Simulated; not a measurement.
# Bi3As2: one candidate structure, part 3 of 3

Aim: relax Bi3As2 from this start, Mg3P2 type (Pn-3m, No. 224), and see where it ends.

DFT PBE, scalar-relativistic, plane waves, PAW.

### 4 Relaxing cell and atoms

input.yaml reads:

```yaml
crystal:
  lattice:
    - [7.029752323, 0.0, 0.0]
    - [0.0, 7.029752323, 0.0]
    - [0.0, 0.0, 7.029752323]
  atoms:
    - { symbol: Bi, position: [0.0, 0.5, 0.5] }
    - { symbol: Bi, position: [0.0, 0.5, 0.0] }
    - { symbol: Bi, position: [0.5, 0.0, 0.5] }
    - { symbol: Bi, position: [0.0, 0.0, 0.5] }
    - { symbol: Bi, position: [0.5, 0.0, 0.0] }
    - { symbol: Bi, position: [0.5, 0.5, 0.0] }
    - { symbol: As, position: [0.25, 0.25, 0.25] }
    - { symbol: As, position: [0.25, 0.75, 0.75] }
    - { symbol: As, position: [0.75, 0.75, 0.25] }
    - { symbol: As, position: [0.75, 0.25, 0.75] }
basis:
  ecutwfc: 420
kpoints:
  mp_grid: { grid: [6, 6, 6] }
hamiltonian:
  xc: pbe
scf:
  occupations: { method: gaussian, width: 0.1 }
output:
  forces: true
  stress: true
  eigenvalues: true
relax:
  adjacent_minimum: "off"
  f_tol: 0.01
  max_steps: 80
  cell: { stress_tol: 0.05 }
```

The run is started by

```sh
dft run input.yaml --threads 1 --pin off --max-ram 2560MiB --backend cpu --events-out ev --progress --plain --runs-dir out
```

Standard output:

```text
Warning: RAYON_NUM_THREADS=1 ignored (pool sized by the plan → 1); use --threads N
Engine: dft, aarch64-unknown-linux-gnu
Pseudopotentials: kind: paw
Pseudopotential: Bi, paw, valence charge 15, recommended cutoff 420 eV (normal), Bi.paw
Pseudopotential: As, paw, valence charge 15, recommended cutoff 420 eV (normal), As.paw
Functional definition: PBE
  parameter kappa = 0.804
  parameter beta = 0.06672455060314922
  exchange = pbe_x(kappa = kappa, mu = beta*pi^2/3)
  correlation = pbe_c(beta = beta)
Crystal: 10 atoms, lattice volume = 347.392 Å³
Basis set: ecut = 420 eV, 6763 PW (Γ), exchange–correlation on 96×96×96 points (8 copies of the dense FFT grid, shifted against one another)
Bands: 90, of which v1, the nominal top of the filled ones, is band 75 counted from 1 (74 counted from 0)
Symmetry: 48 space group operations
Space group: Pn-3m (ITA 224), of the structure as read, at distance tolerance 7.0e-5 Å
k-points: 20 of 216
Non-local potential: Bi, projectors of the file, l = 0: 2, l = 1: 2, l = 2: 2, l = 3: 2
Non-local potential: As, projectors of the file, l = 0: 2, l = 1: 2, l = 2: 3, l = 3: 1
PAW form: soft (Blöchl's): semilocal exchange-correlation on the pseudo side does not see the compensation charge
PAW one-centre angular grid: Bi, 590 points (default); XC on 64 Gauss nodes
PAW one-centre angular grid: As, 590 points (default); XC on 64 Gauss nodes
Initial density: superposition of atomic densities (neutral atoms: chi_scale 0, normalization atom), corrected by the library's trained network
Initial wavefunctions: pseudopotential atomic-orbital guess
Functional: x = pbe(κ = 0.804, μ = 0.2195149727645171), c = pbe(β = 0.06672455060314922)
SCF iter   1: F=—  HF=-93800.881040 eV  |F-HF|=—  |Δ(HF+E_count)|=         —  Δρ=2.17e-3  dr2=2.24e-2  ethr=1.77e-3  ⟨swp⟩=6.5  Hψ=6773  notcnv=0  defer=2
preconditioner: auto → LDOS  [metal: Δε(μ)=0.057 eV  Ē_g=7.871 eV  σ=0.100 eV  W_gap=0.31  n_scr=80 (ndim 8)  ℏωp=14.1 eV  f_vac=0.131  D(μ)=6.19/eV (n_scr^D=32)  β→1.0]
SCF iter   2: F=—  HF=-93800.873185 eV  |F-HF|=—  |Δ(HF+E_count)|=   7.85e-3  Δρ=7.25e-4  dr2=1.20e-3  ethr=1.49e-5  ⟨swp⟩=2.0  Hψ=3190  notcnv=0  defer=9
SCF iter   3: F=—  HF=-93800.873793 eV  |F-HF|=—  |Δ(HF+E_count)|=   6.08e-4  Δρ=2.70e-4  dr2=2.16e-4  ethr=8.00e-7  ⟨swp⟩=2.0  Hψ=3199  notcnv=0  defer=9
SCF iter   4: F=—  HF=-93800.873718 eV  |F-HF|=—  |Δ(HF+E_count)|=   7.51e-5  Δρ=9.60e-5  dr2=3.34e-5  ethr=1.44e-7  ⟨swp⟩=2.0  Hψ=3191  notcnv=0  defer=9
SCF iter   5: F=—  HF=-93800.873923 eV  |F-HF|=—  |Δ(HF+E_count)|=   2.05e-4  Δρ=2.50e-5  dr2=3.75e-6  ethr=2.22e-8  ⟨swp⟩=2.0  Hψ=2791  notcnv=0  defer=9
SCF iter   6: F=-93800.873921 eV  HF=-93800.873921 eV  |F-HF|=1.05e-8  |Δ(HF+E_count)|=   1.10e-6  Δρ=5.83e-6  dr2=7.93e-8  ethr=6.67e-11  ⟨swp⟩=9.1  Hψ=9592  notcnv=0
SCF 1 converged in 6 iterations: F = -93800.873921 eV  dr2 = 7.93e-8
relax step   1: F+E_penalty+E_count = -93800.87392143 eV  Δ(F+E_penalty+E_count) = +0.000e0 eV  max|allowed force component| = 4.812e-17 eV/Å  Δτ_max = 0.0000 Å  P = -0.256 GPa  Ω = 347.392 Å³  (6 SCF iters, dr2 threshold 1.00e-7 eV, accepted)
Crystal: 10 atoms, lattice volume = 344.076 Å³
Initial density: handed on by an earlier stage of this run
Initial wavefunctions: those handed on with the density
iter 1 solved again at ethr=1.59e-7 eV; its pass at ethr=3.10e-3 eV (dr2=2.39e-4 eV) is discarded
SCF iter   1: F=—  HF=-93800.875326 eV  |F-HF|=—  |Δ(HF+E_count)|=         —  Δρ=1.32e-4  dr2=1.50e-4  ethr=1.59e-7  ⟨swp⟩=3.0  Hψ=8613  notcnv=0
preconditioner: auto → LDOS  [metal: Δε(μ)=0.058 eV  Ē_g=7.912 eV  σ=0.100 eV  W_gap=0.31  n_scr=80 (ndim 8)  ℏωp=14.2 eV  f_vac=0.130  D(μ)=6.08/eV (n_scr^D=26)  β→1.0]
SCF iter   2: F=—  HF=-93800.875496 eV  |F-HF|=—  |Δ(HF+E_count)|=   1.70e-4  Δρ=4.15e-5  dr2=7.45e-6  ethr=1.00e-7  ⟨swp⟩=2.0  Hψ=2306  notcnv=0
SCF iter   3: F=—  HF=-93800.875499 eV  |F-HF|=—  |Δ(HF+E_count)|=   2.85e-6  Δρ=1.61e-5  dr2=1.68e-6  ethr=4.97e-9  ⟨swp⟩=2.0  Hψ=3310  notcnv=0
SCF iter   4: F=—  HF=-93800.875497 eV  |F-HF|=—  |Δ(HF+E_count)|=   1.81e-6  Δρ=5.30e-6  dr2=1.80e-7  ethr=1.12e-9  ⟨swp⟩=2.0  Hψ=3309  notcnv=0
SCF iter   5: F=-93800.875497 eV  HF=-93800.875497 eV  |F-HF|=4.98e-9  |Δ(HF+E_count)|=   1.25e-8  Δρ=1.59e-6  dr2=1.12e-8  ethr=1.09e-10  ⟨swp⟩=5.4  Hψ=6256  notcnv=0
SCF 2 converged in 5 iterations: F = -93800.875497 eV  dr2 = 1.12e-8
relax step   2: F+E_penalty+E_count = -93800.87549737 eV  Δ(F+E_penalty+E_count) = -1.576e-3 eV  max|allowed force component| = 7.540e-17 eV/Å  Δτ_max = 0.0000 Å  P = +0.156 GPa  Ω = 344.076 Å³  energy of the carried Pulay correction = +5.055e-4 eV  (5 SCF iters, dr2 threshold 1.64e-7 eV, accepted)
Crystal: 10 atoms, lattice volume = 345.325 Å³
iter 1 solved again at ethr=3.61e-8 eV; its pass at ethr=3.10e-3 eV (dr2=5.41e-5 eV) is discarded
SCF iter   1: F=—  HF=-93800.875945 eV  |F-HF|=—  |Δ(HF+E_count)|=         —  Δρ=5.04e-5  dr2=2.14e-5  ethr=3.61e-8  ⟨swp⟩=3.0  Hψ=7698  notcnv=0
preconditioner: auto → LDOS  [metal: Δε(μ)=0.057 eV  Ē_g=7.896 eV  σ=0.100 eV  W_gap=0.31  n_scr=80 (ndim 8)  ℏωp=14.1 eV  f_vac=0.133  D(μ)=6.11/eV (n_scr^D=26)  β→1.0]
SCF iter   2: F=—  HF=-93800.875906 eV  |F-HF|=—  |Δ(HF+E_count)|=   3.98e-5  Δρ=1.51e-5  dr2=1.01e-6  ethr=1.43e-8  ⟨swp⟩=2.0  Hψ=2306  notcnv=0
SCF iter   3: F=—  HF=-93800.875906 eV  |F-HF|=—  |Δ(HF+E_count)|=   3.71e-7  Δρ=5.66e-6  dr2=2.21e-7  ethr=4.05e-11  ⟨swp⟩=7.3  Hψ=8622  notcnv=0
SCF iter   4: F=-93800.875906 eV  HF=-93800.875906 eV  |F-HF|=2.01e-8  |Δ(HF+E_count)|=   2.31e-7  Δρ=1.95e-6  dr2=2.45e-8  ethr=4.05e-11  ⟨swp⟩=5.0  Hψ=6699  notcnv=0
SCF 3 converged in 4 iterations: F = -93800.875906 eV  dr2 = 2.45e-8
relax step   3: F+E_penalty+E_count = -93800.87590567 eV  Δ(F+E_penalty+E_count) = -4.083e-4 eV  max|allowed force component| = 6.351e-17 eV/Å  Δτ_max = 0.0000 Å  P = -0.002 GPa  Ω = 345.325 Å³  energy of the carried Pulay correction = +3.146e-4 eV  (4 SCF iters, dr2 threshold 6.08e-8 eV, accepted)
Initial wavefunctions: pseudopotential atomic-orbital guess (no wavefunctions were taken with the density)
iter 1 solved again at ethr=5.02e-8 eV; its pass at ethr=3.10e-3 eV (dr2=7.54e-5 eV) is discarded
SCF iter   1: F=—  HF=-93800.875368 eV  |F-HF|=—  |Δ(HF+E_count)|=         —  Δρ=6.70e-6  dr2=5.39e-8  ethr=5.02e-8  ⟨swp⟩=4.1  Hψ=12051  notcnv=0
preconditioner: auto → LDOS  [metal: Δε(μ)=0.057 eV  Ē_g=7.896 eV  σ=0.100 eV  W_gap=0.30  n_scr=80 (ndim 8)  ℏωp=14.1 eV  f_vac=0.132  D(μ)=6.11/eV (n_scr^D=26)  β→1.0]
SCF iter   2: F=—  HF=-93800.875581 eV  |F-HF|=—  |Δ(HF+E_count)|=   2.13e-4  Δρ=2.22e-6  dr2=1.97e-8  ethr=3.59e-11  ⟨swp⟩=3.0  Hψ=4666  notcnv=0
SCF iter   3: F=—  HF=-93800.875581 eV  |F-HF|=—  |Δ(HF+E_count)|=   2.16e-8  Δρ=6.24e-7  dr2=1.13e-9  ethr=1.32e-11  ⟨swp⟩=2.0  Hψ=3309  notcnv=0
SCF iter   4: F=—  HF=-93800.875581 eV  |F-HF|=—  |Δ(HF+E_count)|=  2.76e-10  Δρ=2.22e-7  dr2=2.38e-10  ethr=1.00e-12  ⟨swp⟩=2.0  Hψ=3309  notcnv=0
SCF iter   5: F=-93800.875581 eV  HF=-93800.875581 eV  |F-HF|=5.82e-11  |Δ(HF+E_count)|=  1.46e-11  Δρ=7.79e-8  dr2=3.44e-11  ethr=1.00e-12  ⟨swp⟩=6.5  Hψ=6587  notcnv=0
SCF 4 converged in 5 iterations: F = -93800.875581 eV  dr2 = 3.44e-11
relax step   4: F+E_penalty+E_count = -93800.87558052 eV  Δ(F+E_penalty+E_count) = +3.251e-4 eV  max|allowed force component| = 6.466e-17 eV/Å  Δτ_max = 0.0000 Å  P = -0.001 GPa  Ω = 345.325 Å³  stress off target by 1.43e-3 GPa  SCF on the basis re-selected at this cell (its energy is not comparable with the rows above)  (5 SCF iters)
basis re-selected at this cell: Δ(F+E_penalty+E_count) = +3.251e-4 eV, ΔP = +0.000 GPa vs the last step (what re-selecting the basis moved, of the pressure what is left beyond the Pulay correction that the steps carried, after the strain that the cell walked since its last selection, with what the two solves' SCF thresholds leave and, on support functions, any second-order correction that the steps lacked; it is no measure of the basis error at this ecutwfc). This SCF's stress stands 1.43e-3 GPa from its target on what of the cell is left free (relax.cell.stress_tol is 5.00e-2 GPa) and its largest allowed force component is 6.47e-17 eV/Å (relax.f_tol is 1.00e-2 eV/Å): within both
SCF converged after 5 iterations
Free energy (F): -93800.875581 eV
Harris-Foulkes:  -93800.875581 eV  (|F-HF|=5.82e-11)
Internal energy: -93800.845037 eV  (E = F + TS)
E sigma→0 (E₀):  -93800.860309 eV
Entropy (-TS):   -0.030544 eV (-3.054 meV/atom)
Fermi energy:    8.080651 eV
--- Per-component energies (eV) ---
  E_band       = -1885.811150
  E_kinetic    = 2216.340218
  E_local      = -18737.677262  (includes V_loc(G=0)·N_el)
  E_nonlocal   = 676.055037
  E_hartree    = 7958.968396
  E_xc         = -1221.607140
  E_vxc        = -1177.647781  (∫ρ·V_xc dr)
  E_paw        = -71314.543949  (= ΣΔE_a)
  E_vpaw       = -780.816228  (= ΣTr[D̂ρ^β])
  E_aug_tail   = -0.002611  (compensation charges beyond the density's cutoff)
  E_ewald      = -13378.377727
  E_smearing   = -0.030544  (= −TS)
  E_closure    = -0.000000  (closes the sum)
  Σ components = -93800.875581   (vs F -93800.875581, Δ=0.00e0)
--- Forces (eV/Å), atoms counted from 1 ---
  atom   1  Bi     0.00000000    -0.00000000    -0.00000000
  atom   2  Bi    -0.00000000     0.00000000     0.00000000
  atom   3  Bi     0.00000000    -0.00000000    -0.00000000
  atom   4  Bi    -0.00000000    -0.00000000    -0.00000000
  atom   5  Bi    -0.00000000     0.00000000     0.00000000
  atom   6  Bi     0.00000000     0.00000000     0.00000000
  atom   7  As     0.00000000     0.00000000    -0.00000000
  atom   8  As     0.00000000     0.00000000     0.00000000
  atom   9  As     0.00000000     0.00000000     0.00000000
  atom  10  As     0.00000000    -0.00000000     0.00000000
  max |Σ_I F_I| component: 1.85e-17 eV/Å
--- Stress (GPa, compression-positive) ---
       -0.001432       0.000000      -0.000000
        0.000000      -0.001432      -0.000000
       -0.000000      -0.000000      -0.001432
  P = ⅓ Tr σ = -0.0014 GPa (-0.014 kbar)
--- Band table (eV; the first three rows and the last of 20) ---
  k-point 0: bands = ["-27.6739", "-27.6739", "-27.6738", "-27.6738", "-27.6738", "-27.6737", "-27.6737", "-27.6737", "-27.5948", "-27.5948", "-27.5948", "-27.5948", "-27.5948", "-27.5948", "-27.5948", "-27.5948", "-27.5693", "-27.5692", "-27.5692", "-27.5692", "-15.0766", "-15.0562", "-15.0562", "-15.0164", "-15.0164", "-15.0157", "-15.0157", "-15.0157", "-15.0085", "-15.0085", "-15.0085", "-15.0012", "-14.9741", "-14.9741", "-14.9741", "-14.9676", "-14.9676", "-14.9676", "-14.9432", "-14.9432", "-14.9432", "-14.9423", "-14.9423", "-14.9423", "-14.9363", "-14.9214", "-14.9214", "-14.8893", "-14.8893", "-14.8653", "-5.3079", "-3.5316", "-3.5316", "-2.6290", "-2.6290", "-2.6290", "-2.0319", "-2.0319", "-1.6380", "0.1943", "3.1533", "3.1533", "3.1533", "4.6540", "4.6540", "4.6540", "5.6904", "5.6904", "5.6904", "6.6143", "6.6143", "6.6143", "7.0349", "7.6528", "7.6528", "7.6528", "8.7680", "8.7680", "10.7290", "10.7290", "10.7290", "11.1039", "11.1039", "11.1039", "11.1978", "11.2420", "11.2420", "11.2420", "12.1384", "12.1384"]
  k-point 1: bands = ["-27.6739", "-27.6739", "-27.6738", "-27.6738", "-27.6738", "-27.6738", "-27.6738", "-27.6738", "-27.5948", "-27.5948", "-27.5948", "-27.5948", "-27.5948", "-27.5948", "-27.5948", "-27.5948", "-27.5693", "-27.5692", "-27.5692", "-27.5692", "-15.0725", "-15.0563", "-15.0488", "-15.0168", "-15.0152", "-15.0133", "-15.0133", "-15.0115", "-15.0089", "-15.0061", "-15.0061", "-14.9994", "-14.9747", "-14.9747", "-14.9737", "-14.9680", "-14.9680", "-14.9680", "-14.9453", "-14.9453", "-14.9442", "-14.9442", "-14.9432", "-14.9424", "-14.9378", "-14.9259", "-14.9214", "-14.8967", "-14.8890", "-14.8700", "-5.2404", "-3.8213", "-3.4613", "-2.6262", "-2.6262", "-2.3752", "-2.1856", "-2.0275", "-1.5756", "0.0502", "3.1571", "3.1571", "3.4812", "4.5019", "4.5019", "4.8101", "5.8317", "5.8691", "5.8691", "6.5068", "6.5068", "6.5999", "6.6710", "7.9863", "7.9863", "7.9955", "8.1469", "8.8094", "10.3492", "10.3492", "10.4070", "10.9260", "10.9495", "10.9495", "11.2453", "11.3568", "11.3568", "11.4304", "11.8531", "12.0279"]
  k-point 2: bands = ["-27.6739", "-27.6738", "-27.6738", "-27.6738", "-27.6738", "-27.6738", "-27.6738", "-27.6738", "-27.5948", "-27.5948", "-27.5948", "-27.5948", "-27.5948", "-27.5948", "-27.5948", "-27.5948", "-27.5692", "-27.5692", "-27.5692", "-27.5692", "-15.0648", "-15.0572", "-15.0327", "-15.0180", "-15.0138", "-15.0102", "-15.0076", "-15.0076", "-15.0006", "-15.0006", "-14.9950", "-14.9907", "-14.9763", "-14.9763", "-14.9725", "-14.9695", "-14.9695", "-14.9692", "-14.9494", "-14.9494", "-14.9483", "-14.9483", "-14.9467", "-14.9429", "-14.9426", "-14.9417", "-14.9213", "-14.9118", "-14.8879", "-14.8789", "-5.0404", "-4.2930", "-3.2556", "-2.6204", "-2.6204", "-2.5424", "-2.1021", "-2.0189", "-1.2965", "-0.3239", "3.1568", "3.1568", "4.3355", "4.3355", "4.3488", "5.2027", "5.7367", "5.7367", "6.1040", "6.2607", "6.5720", "6.8944", "6.9239", "6.9239", "8.1242", "8.5013", "8.5013", "9.2761", "9.3630", "9.7506", "9.7506", "10.3738", "10.3738", "11.0860", "11.1386", "11.2481", "11.6269", "11.6269", "11.9825", "11.9825"]
  k-point 19: bands = ["-27.6738", "-27.6738", "-27.6738", "-27.6738", "-27.6738", "-27.6738", "-27.6738", "-27.6738", "-27.5948", "-27.5948", "-27.5948", "-27.5948", "-27.5948", "-27.5948", "-27.5948", "-27.5948", "-27.5692", "-27.5692", "-27.5692", "-27.5692", "-14.9864", "-14.9792", "-14.9792", "-14.9792", "-14.9792", "-14.9792", "-14.9792", "-14.9788", "-14.9788", "-14.9744", "-14.9744", "-14.9744", "-14.9727", "-14.9727", "-14.9727", "-14.9727", "-14.9727", "-14.9727", "-14.9716", "-14.9716", "-14.9716", "-14.9701", "-14.9701", "-14.9701", "-14.9668", "-14.9668", "-14.9668", "-14.9665", "-14.9665", "-14.9665", "-4.0955", "-4.0955", "-4.0955", "-3.1419", "-3.1419", "-3.1419", "-2.6232", "-0.6783", "-0.6783", "-0.6783", "3.9422", "4.6125", "4.6125", "4.6125", "4.8544", "4.8544", "5.4904", "5.4904", "5.4904", "6.8726", "6.8726", "6.8726", "7.4589", "7.4589", "7.6346", "7.6346", "7.6346", "8.4475", "8.4475", "8.4475", "8.7299", "10.9694", "10.9694", "10.9694", "11.2241", "11.3204", "11.3204", "11.3204", "11.5840", "11.5840"]
--- Relaxed structure (3 steps of the walk, 3 accepted, 1 SCFs on fresh bases) ---
  F+E_penalty+E_count = -93800.87558052 eV   max|allowed force component| = 6.466e-17 eV/Å   (the final SCF, on the basis selected at the relaxed cell)
  cell:  # Å, volume = 345.3245 Å³
    - [7.015777569129369, -4.333342374871281e-34, 1.6049416203226964e-34]
    - [-4.333342374871281e-34, 7.015777569129369, -3.209883240645393e-35]
    - [5.456801509097168e-34, 0.0, 7.015777569129369]
  atoms:
    - { symbol: Bi, position: [8.338912950103733e-35, 0.49999999999999994, 0.49999999999999994] }
    - { symbol: Bi, position: [3.0878520917221897e-35, 0.49999999999999994, -1.0639105913068688e-34] }
    - { symbol: Bi, position: [0.49999999999999994, -6.722303232374751e-35, 0.49999999999999994] }
    - { symbol: Bi, position: [1.261396140980782e-35, 2.9236672574782957e-35, 0.49999999999999994] }
    - { symbol: Bi, position: [0.49999999999999994, -1.1287818832291974e-35, 9.451909545086774e-35] }
    - { symbol: Bi, position: [0.49999999999999994, 0.49999999999999994, -3.65291190148281e-36] }
    - { symbol: As, position: [0.24999999999999997, 0.24999999999999997, 0.24999999999999997] }
    - { symbol: As, position: [0.24999999999999997, 0.7499999999999999, 0.7499999999999999] }
    - { symbol: As, position: [0.7499999999999999, 0.7499999999999999, 0.24999999999999997] }
    - { symbol: As, position: [0.7499999999999999, 0.24999999999999997, 0.7499999999999999] }
```

It took 2.7 min on 1 thread of Arm Neoverse V1, shared host; peak memory 0.79 GiB.

Relaxation path:

```
step  E - E(step 1) (eV/cell)  largest force component (eV/Å)  pressure (GPa)  volume (Å³)
   1                   0.0000                          0.0000           -0.26       347.39
   2                  -0.0016                          0.0000            0.16       344.08
   3                  -0.0020                          0.0000            0.00       345.32
   4                  -0.0017                          0.0000            0.00       345.32
```

Step 1 is the start. Step 4 repeats the geometry before it on a plane-wave basis chosen anew for that cell, so its energy need not be comparable with the rows above.

|  | before | after | change |
| --- | --- | --- | --- |
| a (Å) | 7.030 | 7.016 | -0.2 % |
| b (Å) | 7.030 | 7.016 | -0.2 % |
| c (Å) | 7.030 | 7.016 | -0.2 % |
| volume (Å³/atom) | 34.74 | 34.53 | -0.6 % |
| shortest distance (Å) | 3.044 | 3.038 | -0.2 % |
| space group (0.01 Å) | Pn-3m | Pn-3m | same |

The run keeps the 48 symmetry operations of the start, so it could not have lowered the symmetry.

### 5 The same system, input altered

input.yaml, as its differences from that of step 4:

```diff
@@ -2,5 +2,5 @@
   lattice:
-    - [7.029752323, 0.0, 0.0]
-    - [0.0, 7.029752323, 0.0]
-    - [0.0, 0.0, 7.029752323]
+    - [7.0157775691, 0.0, 0.0]
+    - [0.0, 7.0157775691, 0.0]
+    - [0.0, 0.0, 7.0157775691]
   atoms:
@@ -23,11 +23,7 @@
 scf:
-  occupations: { method: gaussian, width: 0.1 }
+  occupations: { method: fixed }
+  max_iter: 50
 output:
   forces: true
+  eigenvalues: true
   stress: true
-  eigenvalues: true
-relax:
-  adjacent_minimum: "off"
-  f_tol: 0.01
-  max_steps: 80
-  cell: { stress_tol: 0.05 }
```

The run is started by

```sh
dft run input.yaml --threads 1 --pin off --max-ram 2560MiB --backend cpu --events-out ev --progress --plain --runs-dir out
```

Standard output, cut to the lines that bear on the results:

```text
Warning: RAYON_NUM_THREADS=1 ignored (pool sized by the plan → 1); use --threads N
[...]
[... 4 set-up lines as earlier in the session ...]
[...]
Crystal: 10 atoms, lattice volume = 345.325 Å³
Basis set: ecut = 420 eV, 6763 PW (Γ), exchange–correlation on 96×96×96 points (8 copies of the dense FFT grid, shifted against one another)
[...]
WARN: a fill by count may have filled part of one level: at k-index 6 the highest filled band, 8.060913 eV, and the lowest empty band, 8.060913 eV, stand 1.776e-15 eV apart, within the solve's uncertainty, 3.162e-4 eV. If they are one level, whatever splits it, however little, can move [...]
  atom   2  Bi     0.00000000     0.00000000     0.00000000
  atom   3  Bi     0.00000000     0.00000000    -0.00000000
  atom   4  Bi     0.00000000     0.00000000     0.00000000
  atom   5  Bi     0.00000000    -0.00000000    -0.00000000
  atom   6  Bi     0.00000000    -0.00000000    -0.00000000
  atom   7  As    -0.00000000    -0.00000000    -0.00000000
  atom   8  As    -0.00000000     0.00000000    -0.00000000
[...]
--- Stress (GPa, compression-positive) ---
        0.071306       0.000000       0.000000
        0.000000       0.071306       0.000000
        0.000000       0.000000       0.071306
  P = ⅓ Tr σ = 0.0713 GPa (0.713 kbar)
--- Band table (eV; the first three rows and the last of 20) ---
[...]
```

Wall time 47 s (1 thread of Arm Neoverse V1, shared host); peak memory 0.76 GiB.

### 6 A look at that input

The program finished normally, with warnings (band overlap at count, metallic iterate, unresolved pair at count). Its log warns: «a fill by count may have filled part of one level: at k-index 6 the highest filled band, 8.060913 eV, and the lowest empty band, 8.060913 eV, stand 1.776e-15 eV apart ...»

Look at the input: scf.occupations.method is fixed; scf.occupations.width is missing. The risk: fixed occupations where they can't hold. The run converged, but that does not make its result sound.

The way back: set scf.occupations.method to gaussian and scf.occupations.width to 0.1.

```
    run     ending        energy change  pressure (GPa)  gap (eV)  force (eV/Å)  cycles     time
 step 4  converged                    0             0.0      0.00          0.00       -  2.7 min
altered  converged  +6.8 meV/atom (σ→0)             0.1      0.00          0.00       7     47 s
```

Changing the smearing moves the energy by +6.8 meV/atom (σ→0 values).

### 7 Results

The summary covers parts 1 to 3. Changes of volume or cell count from the first structure of part 1.

Formation energies count from the elements, computed with the same settings in runs not shown here.

| quantity | value |
| --- | --- |
| cell | a = 7.016 Å, b = 7.016 Å, c = 7.016 Å, α = 90.00°, β = 90.00°, γ = 90.00° |
| space group | Pn-3m (No. 224) |
| volume | 34.53 Å³/atom |
| gap on the mesh | none (metal) |
| formation energy from the elements | +0.298 eV/atom |

What this shows: The space group stayed Pn-3m, and from the first guess the volume went from 30.72 to 34.53 Å³/atom. The formation energy of +0.30 eV/atom is positive, so the elements lie lower than this structure; another structure of the compound can lie lower. The runs treat Bi without spin-orbit coupling.
